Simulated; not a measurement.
# LuP: lattice vibrations

Aim: phonons by finite displacements on a 2×2×2 mesh of wavevectors, at three volumes, and the mode Grüneisen parameters. Runs: cell and atoms relaxed (PAW); reference run (PAW); volume scaled by 0.980 (PAW); volume scaled by 1.020 (PAW); mode Grüneisen parameters (PAW).

Program: an electronic-structure code. Level of theory: DFT PBEsol, frozen-core PAW, scalar-relativistic unless said. These are calculated values, not measurements.

**1. The structure to begin with**

Symmetry: Fm-3m, No. 225, cubic system. Conventional cell: a = 5.524 Å, b = 5.524 Å, c = 5.524 Å, α = 90.00°, β = 90.00°, γ = 90.00°. Lu (site symmetry m-3m) has 6 P at 2.76 Å as nearest neighbours. P (site symmetry m-3m) has 6 Lu at 2.76 Å as nearest neighbours.

Structure file:

```cif
data_structure
_symmetry_space_group_name_H-M 'P 1'
_symmetry_Int_Tables_number 1
_cell_length_a 3.9059
_cell_length_b 3.9059
_cell_length_c 3.9059
_cell_angle_alpha 60.000
_cell_angle_beta 60.000
_cell_angle_gamma 60.000
_cell_volume 42.13
loop_
_atom_site_label
_atom_site_type_symbol
_atom_site_fract_x
_atom_site_fract_y
_atom_site_fract_z
_atom_site_occupancy
Lu1 Lu 0.00000 0.00000 0.00000 1
P1 P 0.50000 0.50000 0.50000 1
```

Cartesian axes are those of the input's lattice vectors. The structure comes from a database and needn't be the usual phase.

**2. Cell and atoms relaxed, PAW**

input.yaml reads:

```yaml
crystal:
  lattice:
    - [0.0, 2.7618574834, 2.7618574834]
    - [2.7618574834, 0.0, 2.7618574834]
    - [2.7618574834, 2.7618574834, 0.0]
  atoms:
    - { symbol: Lu, position: [0.0, 0.0, 0.0] }
    - { symbol: P, position: [0.5, 0.5, 0.5] }
kpoints:
  mp_grid: { grid: [10, 10, 10] }
scf:
  occupations: { method: fermi_dirac, width: 0.08 }
hamiltonian:
  xc: pbesol
  pseudopotentials: { kind: paw }
relax:
  f_tol: 0.002
  max_steps: 80
  cell: {}
output:
  forces: true
  stress: true
```

Launch:

```bash
> dft run input.yaml --threads 2 --pin off --max-ram 5120MiB --backend cpu --events-out ev --progress --plain --runs-dir out
```

**3. Reference run, PAW**

input.yaml reads:

```yaml
crystal:
  lattice:
    - [0.0, 2.7235763997, 2.7235763997]
    - [2.7235763997, 0.0, 2.7235763997]
    - [2.7235763997, 2.7235763997, 0.0]
  atoms:
    - { symbol: Lu, position: [0.0, 0.0, 0.0] }
    - { symbol: P, position: [0.5, 0.5, 0.5] }
kpoints:
  mp_grid: { grid: [10, 10, 10] }
scf:
  occupations: { method: fermi_dirac, width: 0.08 }
hamiltonian:
  xc: pbesol
  pseudopotentials: { kind: paw }
phonons:
  qmesh: [2, 2, 2]
  qpath:
    path:
      - [0.0, 0.0, 0.0]
      - [0.5, 0.0, 0.5]
      - [0.625, 0.25, 0.625]
      - [0.375, 0.375, 0.75]
      - [0.0, 0.0, 0.0]
      - [0.5, 0.5, 0.5]
      - [0.5, 0.25, 0.75]
      - [0.5, 0.0, 0.5]
    npoints: 6
  temperatures: { t_min: 0, t_max: 1000, t_step: 100 }
```

**4. Volume scaled by 0.980, PAW**

input.yaml: that of step 3 with these lines changed.

```diff
@@ -2,5 +2,5 @@
   lattice:
-    - [0.0, 2.7235763997, 2.7235763997]
-    - [2.7235763997, 0.0, 2.7235763997]
-    - [2.7235763997, 2.7235763997, 0.0]
+    - [0.0, 2.70529681268, 2.70529681268]
+    - [2.70529681268, 0.0, 2.70529681268]
+    - [2.70529681268, 2.70529681268, 0.0]
   atoms:
```

**5. Volume scaled by 1.020, PAW**

input.yaml: that of step 4 with these lines changed.

```diff
@@ -2,5 +2,5 @@
   lattice:
-    - [0.0, 2.70529681268, 2.70529681268]
-    - [2.70529681268, 0.0, 2.70529681268]
-    - [2.70529681268, 2.70529681268, 0.0]
+    - [0.0, 2.74161385516, 2.74161385516]
+    - [2.74161385516, 0.0, 2.74161385516]
+    - [2.74161385516, 2.74161385516, 0.0]
   atoms:
```

(Steps that only read results are left out.)

Q: Predict the outcome of this session. Wanted: highest mode on the mesh, without the LO shift; optical modes at Γ.

As calculated:

| quantity | value |
| --- | --- |
| highest mode on the mesh, without the LO shift (PAW) | 324 cm⁻¹ |
| optical modes at Γ | 261 (T1u) cm⁻¹ |
| mean Grüneisen parameter at 300 K (PAW) | 1.49 |

In words: No mode on the mesh is unstable; the highest lies at 324 cm⁻¹ by PAW. Weighted by heat capacity at 300 K the mean Grüneisen parameter of the sampled modes is 1.49, which points to expansion on heating. Each set of modes is computed in the harmonic approximation. Cautions: responses of metals move with mesh and smearing.

Wall time of the runs, where recorded: PBEsol relaxation (2 atoms), 4.2 s; PBEsol phonon run (3 runs), 69 to 76 s each. They ran on 2 threads of Intel Xeon 6975P-C (Granite Rapids). The times give a sense of scale, and aren't a controlled comparison. The hosts were shared with other jobs. The program was a development build.
